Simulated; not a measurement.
# ThTe (CuPt type): from the first guess to the electronic structure

Aim: bring ThTe (CuPt type) to zero pressure, then compute its bands, density of states and charges. The cell was built by placing the elements on the sites of a structure type; the runs don't test whether it is the stable form.

Method: DFT PBEsol, scalar-relativistic, plane waves, PAW.

**1. Starting point**

It takes space group R-3m (No. 166, trigonal). The conventional cell has a = 3.888 Å, b = 3.888 Å, c = 13.326 Å, α = 90.00°, β = 90.00°, γ = 120.00°. Th (site symmetry -3m) is surrounded by 6 Te at 3.16 Å. Te (site symmetry -3m) is surrounded by 6 Th at 3.16 Å.

Structure file:

```
CELL_PARAMETERS angstrom
1.94385 1.12228 4.44192
-1.94385 1.12228 4.44192
0.00000 -2.24456 4.44192
ATOMIC_POSITIONS crystal
Th 0.50000 0.50000 0.50000
Te 0.00000 0.00000 0.00000
```

**2. The first run (PBEsol, 6×6×6 mesh)**

The input, input.yaml:

```yaml
crystal:
  lattice:
    - [1.9438484827, 1.1222814447, 4.4419246804]
    - [-1.9438484827, 1.1222814447, 4.4419246804]
    - [0.0, -2.2445628895, 4.4419246804]
  atoms:
    - { symbol: Th, position: [0.5, 0.5, 0.5] }
    - { symbol: Te, position: [0.0, 0.0, 0.0] }
basis:
  ecutwfc: 420
  ecutrho_ratio: 4
kpoints:
  mp_grid: { grid: [6, 6, 6] }
hamiltonian:
  xc: pbesol
scf:
  occupations: { method: gaussian, width: 0.05 }
output:
  forces: true
  stress: true
  eigenvalues: true
relax:
  f_tol: 0.01
  max_steps: 40
  cell: { stress_tol: 0.1, fix: [volume] }
```

Started as:

```bash
dft run input.yaml --threads 4 --pin off --max-ram 4096MiB --backend cpu --events-out ev --progress --plain --runs-dir out
```

Standard output:

```text
Warning: RAYON_NUM_THREADS=4 ignored (pool sized by the plan → 4); use --threads N
Engine: dft, aarch64-unknown-linux-gnu
Pseudopotentials: kind: paw
Pseudopotential: Th, paw, valence charge 12, recommended cutoff 420 eV (normal), Th.paw
Pseudopotential: Te, paw, valence charge 16, recommended cutoff 420 eV (normal), Te.paw
Functional definition: PBEsol
  exchange = pbesol_x
  correlation = pbesol_c
Crystal: 2 atoms, lattice volume = 58.142 Å³
Basis set: ecut = 420 eV, 1161 PW (Γ), exchange–correlation on 72×72×72 points (8 copies of the dense FFT grid, shifted against one another)
Bands: 18, of which v1, the nominal top of the filled ones, is band 14 counted from 1 (13 counted from 0)
Symmetry: 12 space group operations
Space group: R-3m (ITA 166), of the structure as read, at distance tolerance 3.9e-5 Å
k-points: 32 of 216
Non-local potential: Th, projectors of the file, l = 0: 3, l = 1: 2, l = 2: 2, l = 3: 3
Non-local potential: Te, projectors of the file, l = 0: 2, l = 1: 2, l = 2: 2, l = 3: 2
PAW form: soft (Blöchl's): semilocal exchange-correlation on the pseudo side does not see the compensation charge
PAW frozen core: Th, regenerated for the run's functional, and the local potential with it (the file was generated under x = pbe(κ = 0.804, μ = 0.2195149727645171), c = pbe(β = 0.06672455060314922))
PAW frozen core: Te, regenerated for the run's functional, and the local potential with it (the file was generated under x = pbe(κ = 0.804, μ = 0.2195149727645171), c = pbe(β = 0.06672455060314922))
PAW one-centre angular grid: Th, 590 points (default); XC on 64 Gauss nodes
PAW one-centre angular grid: Te, 590 points (default); XC on 64 Gauss nodes
Initial density: superposition of atomic densities (neutral atoms: chi_scale 0, normalization atom), corrected by the library's trained network
Initial wavefunctions: pseudopotential atomic-orbital guess
Functional: x = pbesol(κ = 0.804, μ = 0.12345679012345678), c = pbesol(β = 0.046)
SCF iter   1: F=—  HF=-19959.694295 eV  |F-HF|=—  |Δ(HF+E_count)|=         —  Δρ=4.09e-3  dr2=1.06e-2  ethr=1.77e-3  ⟨swp⟩=5.8  Hψ=2713  notcnv=0
preconditioner: auto → Kerker (q_TF=auto, 2.415 Å⁻¹)  [metal: Δε(μ)=0.011 eV  Ē_g=11.066 eV  σ=0.050 eV  W_gap=0.12  n_scr=14 (ndim 8)  ℏωp=19.5 eV  f_vac=0.000  D(μ)=1.73/eV (n_scr^D=14)]
SCF iter   2: F=—  HF=-19959.691462 eV  |F-HF|=—  |Δ(HF+E_count)|=   2.83e-3  Δρ=2.25e-3  dr2=3.23e-3  ethr=3.79e-5  ⟨swp⟩=2.1  Hψ=1214  notcnv=0  defer=2
SCF iter   3: F=—  HF=-19959.690908 eV  |F-HF|=—  |Δ(HF+E_count)|=   5.53e-4  Δρ=4.14e-4  dr2=1.47e-4  ethr=1.15e-5  ⟨swp⟩=2.9  Hψ=1097  notcnv=0  defer=2
SCF iter   4: F=—  HF=-19959.690877 eV  |F-HF|=—  |Δ(HF+E_count)|=   3.09e-5  Δρ=1.39e-4  dr2=2.22e-5  ethr=5.26e-7  ⟨swp⟩=2.1  Hψ=987  notcnv=0  defer=2
SCF iter   5: F=—  HF=-19959.690868 eV  |F-HF|=—  |Δ(HF+E_count)|=   9.69e-6  Δρ=4.60e-5  dr2=2.65e-6  ethr=7.93e-8  ⟨swp⟩=2.9  Hψ=992  notcnv=0  defer=2
SCF iter   6: F=—  HF=-19959.690867 eV  |F-HF|=—  |Δ(HF+E_count)|=   7.00e-7  Δρ=1.24e-5  dr2=1.17e-7  ethr=9.46e-9  ⟨swp⟩=3.0  Hψ=1025  notcnv=0  defer=2
SCF iter   7: F=-19959.690867 eV  HF=-19959.690867 eV  |F-HF|=1.26e-9  |Δ(HF+E_count)|=   3.19e-8  Δρ=3.13e-6  dr2=7.82e-9  ethr=3.57e-10  ⟨swp⟩=6.5  Hψ=2541  notcnv=0
SCF 1 converged in 7 iterations: F = -19959.690867 eV  dr2 = 7.82e-9
relax step   1: F+E_penalty+E_count = -19959.69086696 eV  Δ(F+E_penalty+E_count) = +0.000e0 eV  max|allowed force component| = 1.052e-29 eV/Å  Δτ_max = 0.0000 Å  P = +1.308 GPa  Ω = 58.142 Å³  fix = [volume]  reactions: volume +1.308 GPa  (7 SCF iters, dr2 threshold 1.00e-7 eV, accepted)
Initial density: handed on by an earlier stage of this run
Initial wavefunctions: those handed on with the density
iter 1 solved again at ethr=3.49e-7 eV; its pass at ethr=3.10e-3 eV (dr2=9.76e-5 eV) is discarded
SCF iter   1: F=—  HF=-19959.691165 eV  |F-HF|=—  |Δ(HF+E_count)|=         —  Δρ=3.01e-4  dr2=9.77e-5  ethr=3.49e-7  ⟨swp⟩=2.9  Hψ=4205  notcnv=0
preconditioner: auto → Kerker (q_TF=auto, 2.415 Å⁻¹)  [metal: Δε(μ)=0.013 eV  Ē_g=11.027 eV  σ=0.050 eV  W_gap=0.14  n_scr=14 (ndim 8)  ℏωp=19.5 eV  f_vac=0.000  D(μ)=1.80/eV (n_scr^D=14)]
SCF iter   2: F=—  HF=-19959.691146 eV  |F-HF|=—  |Δ(HF+E_count)|=   1.93e-5  Δρ=1.86e-4  dr2=4.35e-5  ethr=3.49e-7  ⟨swp⟩=1.5  Hψ=594  notcnv=0
SCF iter   3: F=—  HF=-19959.691131 eV  |F-HF|=—  |Δ(HF+E_count)|=   1.52e-5  Δρ=3.66e-5  dr2=2.14e-6  ethr=1.55e-7  ⟨swp⟩=2.2  Hψ=789  notcnv=0
SCF iter   4: F=-19959.691130 eV  HF=-19959.691130 eV  |F-HF|=3.42e-8  |Δ(HF+E_count)|=   7.10e-7  Δρ=1.07e-5  dr2=9.12e-8  ethr=4.89e-10  ⟨swp⟩=5.1  Hψ=2993  notcnv=0
SCF 2 converged in 4 iterations: F = -19959.691130 eV  dr2 = 9.12e-8
relax step   2: F+E_penalty+E_count = -19959.69112997 eV  Δ(F+E_penalty+E_count) = -2.630e-4 eV  max|allowed force component| = 1.735e-29 eV/Å  Δτ_max = 0.0000 Å  P = +1.391 GPa  Ω = 58.142 Å³  energy of the carried Pulay correction = +1.257e-6 eV  fix = [volume]  reactions: volume +1.391 GPa  (4 SCF iters, dr2 threshold 1.37e-7 eV, accepted)
Initial wavefunctions: pseudopotential atomic-orbital guess (no wavefunctions were taken with the density)
iter 1 solved again at ethr=8.00e-8 eV; its pass at ethr=3.10e-3 eV (dr2=2.24e-5 eV) is discarded
SCF iter   1: F=—  HF=-19959.691133 eV  |F-HF|=—  |Δ(HF+E_count)|=         —  Δρ=4.29e-5  dr2=1.15e-7  ethr=8.00e-8  ⟨swp⟩=4.1  Hψ=4737  notcnv=0
preconditioner: auto → Kerker (q_TF=auto, 2.415 Å⁻¹)  [metal: Δε(μ)=0.014 eV  Ē_g=11.028 eV  σ=0.050 eV  W_gap=0.15  n_scr=14 (ndim 8)  ℏωp=19.5 eV  f_vac=0.000  D(μ)=1.79/eV (n_scr^D=14)]
SCF iter   2: F=—  HF=-19959.691134 eV  |F-HF|=—  |Δ(HF+E_count)|=   6.82e-7  Δρ=2.22e-5  dr2=4.92e-8  ethr=4.10e-10  ⟨swp⟩=2.7  Hψ=1014  notcnv=0
SCF iter   3: F=—  HF=-19959.691134 eV  |F-HF|=—  |Δ(HF+E_count)|=   3.23e-7  Δρ=2.45e-6  dr2=5.67e-9  ethr=1.76e-10  ⟨swp⟩=1.8  Hψ=626  notcnv=0
SCF iter   4: F=—  HF=-19959.691134 eV  |F-HF|=—  |Δ(HF+E_count)|=   2.30e-9  Δρ=2.02e-6  dr2=6.03e-10  ethr=2.03e-11  ⟨swp⟩=2.1  Hψ=708  notcnv=0
SCF iter   5: F=-19959.691134 eV  HF=-19959.691134 eV  |F-HF|=7.28e-12  |Δ(HF+E_count)|=   2.58e-9  Δρ=1.15e-7  dr2=4.60e-12  ethr=1.00e-12  ⟨swp⟩=4.8  Hψ=2871  notcnv=0
SCF 3 converged in 5 iterations: F = -19959.691134 eV  dr2 = 4.60e-12
relax step   3: F+E_penalty+E_count = -19959.69113418 eV  Δ(F+E_penalty+E_count) = -4.214e-6 eV  max|allowed force component| = 6.942e-29 eV/Å  Δτ_max = 0.0000 Å  P = +1.391 GPa  Ω = 58.142 Å³  fix = [volume]  reactions: volume +1.391 GPa  stress off target by 2.90e-2 GPa on what of the cell is left free  SCF on the basis re-selected at this cell (its energy is not comparable with the rows above)  (5 SCF iters)
basis re-selected at this cell: Δ(F+E_penalty+E_count) = -4.214e-6 eV, ΔP = -0.000 GPa vs the last step (what re-selecting the basis moved, of the pressure what is left beyond the Pulay correction that the steps carried, after the strain that the cell walked since its last selection, with what the two solves' SCF thresholds leave and, on support functions, any second-order correction that the steps lacked; it is no measure of the basis error at this ecutwfc). This SCF's stress stands 2.90e-2 GPa from its target on what of the cell is left free (relax.cell.stress_tol is 1.00e-1 GPa) and its largest allowed force component is 6.94e-29 eV/Å (relax.f_tol is 1.00e-2 eV/Å): within both
SCF converged after 5 iterations
Free energy (F): -19959.691134 eV
Harris-Foulkes:  -19959.691134 eV  (|F-HF|=7.28e-12)
Internal energy: -19959.688896 eV  (E = F + TS)
E sigma→0 (E₀):  -19959.690015 eV
Entropy (-TS):   -0.002238 eV (-1.119 meV/atom)
Fermi energy:    14.799743 eV
--- Per-component energies (eV) ---
  E_band       = -196.013494
  E_kinetic    = 409.645053
  E_local      = -1451.251384  (includes V_loc(G=0)·N_el)
  E_nonlocal   = -146.710723
  E_hartree    = 853.191425
  E_xc         = -511.042837
  E_vxc        = -284.424051  (∫ρ·V_xc dr)
  E_paw        = -16459.960848  (= ΣΔE_a)
  E_vpaw       = -429.655042  (= ΣTr[D̂ρ^β])
  E_aug_tail   = -0.000205  (compensation charges beyond the density's cutoff)
  E_ewald      = -2654.071521
  E_core_change = 0.512144  (= ΣΔE_core)
  E_smearing   = -0.002238  (= −TS)
  E_closure    = 0.000000  (closes the sum)
  Σ components = -19959.691134   (vs F -19959.691134, Δ=0.00e0)
--- Forces (eV/Å), atoms counted from 1 ---
  atom   1  Th    -0.00000000    -0.00000000    -0.00000000
  atom   2  Te    -0.00000000     0.00000000     0.00000000
  max |Σ_I F_I| component: 1.30e-28 eV/Å
--- Stress (GPa, compression-positive) ---
        1.405518       0.000000      -0.000000
        0.000000       1.405518       0.000000
       -0.000000       0.000000       1.362024
  P = ⅓ Tr σ = 1.3910 GPa (13.910 kbar)
--- Band table (eV; the first three rows and the last of 32) ---
  k-point 0: bands = ["-25.2664", "-22.5175", "-22.5175", "-22.5004", "-22.4800", "-22.4800", "-3.4494", "-2.7543", "-2.7543", "1.7921", "11.7248", "12.4127", "13.1817", "13.1817", "15.1502", "15.1502", "15.5545", "16.3837"]
  k-point 1: bands = ["-25.2522", "-22.5183", "-22.5176", "-22.4999", "-22.4800", "-22.4786", "-3.4195", "-3.0720", "-2.8051", "2.2422", "10.9583", "11.6431", "12.5754", "13.1598", "14.5223", "15.5065", "16.3336", "16.5454"]
  k-point 2: bands = ["-25.2237", "-22.5200", "-22.5178", "-22.4991", "-22.4799", "-22.4757", "-3.6530", "-3.3064", "-2.9043", "3.1729", "9.5255", "9.9644", "11.7528", "14.0326", "15.1324", "15.9428", "16.0163", "16.6145"]
  k-point 31: bands = ["-25.2613", "-22.5178", "-22.5178", "-22.5013", "-22.4799", "-22.4799", "-3.9501", "-2.7446", "-2.7446", "3.4359", "8.5855", "12.2548", "12.2548", "15.0963", "15.1935", "16.1212", "16.1347", "16.1347"]
--- Relaxed structure (2 steps of the walk, 2 accepted, 1 SCFs on fresh bases) ---
  F+E_penalty+E_count = -19959.69113418 eV   max|allowed force component| = 6.942e-29 eV/Å   (the final SCF, on the basis selected at the relaxed cell)
  cell:  # Å, volume = 58.1416 Å³
    - [1.9474668657142626, 1.1243705191414015, 4.425433869931131]
    - [-1.9474668657142626, 1.1243705191414015, 4.425433869931131]
    - [1.9325944924571982e-33, -2.2487410383326174, 4.425433869918475]
  atoms:
    - { symbol: Th, position: [0.5000000000000002, 0.5000000000000002, 0.5] }
    - { symbol: Te, position: [-2.3581236863654957e-36, -2.3581236863654957e-36, 1.194258161207785e-35] }
```

It took 3 s on 4 threads of Arm Neoverse V1, shared host; peak memory 0.41 GiB.

How the relaxation went:

| step | energy from step 1 (meV/atom) | largest force component (eV/Å) | pressure (GPa) | volume (Å³/atom) |
| --- | --- | --- | --- | --- |
| 1 | 0.0 | 0.000 | 1.31 | 29.071 |
| 2 | -0.1 | 0.000 | 1.39 | 29.071 |
| 3 | -0.1 | 0.000 | 1.39 | 29.071 |

Step 1 is the start. Step 3 repeats the geometry before it on a plane-wave basis chosen anew for the final cell, which leaves the energy as it was. The run keeps the 12 symmetry operations that it found, so it can't reach a distortion that breaks them.

Read off: volume 29.071 Å³/atom, pressure 1.39 GPa, a metal on this mesh.

**3. Stepping to 29.554 Å³/atom, shape and atoms relaxed (PBEsol, 6×6×6 mesh)**

Edit input.yaml of step 2 so:

```diff
@@ -2,5 +2,5 @@
   lattice:
-    - [1.9438484827, 1.1222814447, 4.4419246804]
-    - [-1.9438484827, 1.1222814447, 4.4419246804]
-    - [0.0, -2.2445628895, 4.4419246804]
+    - [1.9582068652, 1.1305712607, 4.4498395008]
+    - [-1.9582068652, 1.1305712607, 4.4498395008]
+    - [0.0, -2.2611425215, 4.4498395008]
   atoms:
```

Started as:

```bash
dft run input.yaml --threads 4 --pin off --max-ram 4096MiB --backend cpu --events-out ev --progress --plain --runs-dir out
```

Standard output (excerpt; [...] marks lines left out):

```text
Warning: RAYON_NUM_THREADS=4 ignored (pool sized by the plan → 4); use --threads N
[...]
[... 4 set-up lines as earlier in the session ...]
[...]
Crystal: 2 atoms, lattice volume = 59.109 Å³
[...]
  cell:  # Å, volume = 59.1088 Å³
    - [1.9623995720189633, 1.1329919211461592, 4.43084546680442]
    - [-1.9623995720189633, 1.1329919211461592, 4.43084546680442]
    - [1.2650369104652752e-33, -2.2659838423421053, 4.430845466791689]
  atoms:
    - { symbol: Th, position: [0.49999999999999994, 0.49999999999999994, 0.4999999999999999] }
    - { symbol: Te, position: [-1.803370233966851e-36, -1.803370233966851e-36, -1.8033702339269733e-36] }
```

It took 2.5 s on 4 threads of Arm Neoverse V1, shared host; peak memory 0.41 GiB.

Relaxation path:

| step | energy from step 1 (meV/atom) | largest force component (eV/Å) | pressure (GPa) | volume (Å³/atom) |
| --- | --- | --- | --- | --- |
| 1 | 0.0 | 0.000 | -0.07 | 29.554 |
| 2 | -0.2 | 0.000 | 0.03 | 29.554 |
| 3 | -0.2 | 0.000 | 0.02 | 29.554 |

Step 1 is the start. Step 3 repeats the geometry before it on a plane-wave basis chosen anew for the final cell, which leaves the energy as it was.

Result: volume 29.554 Å³/atom, pressure 0.02 GPa, no gap.

(Part 1 of 3 ends here.)
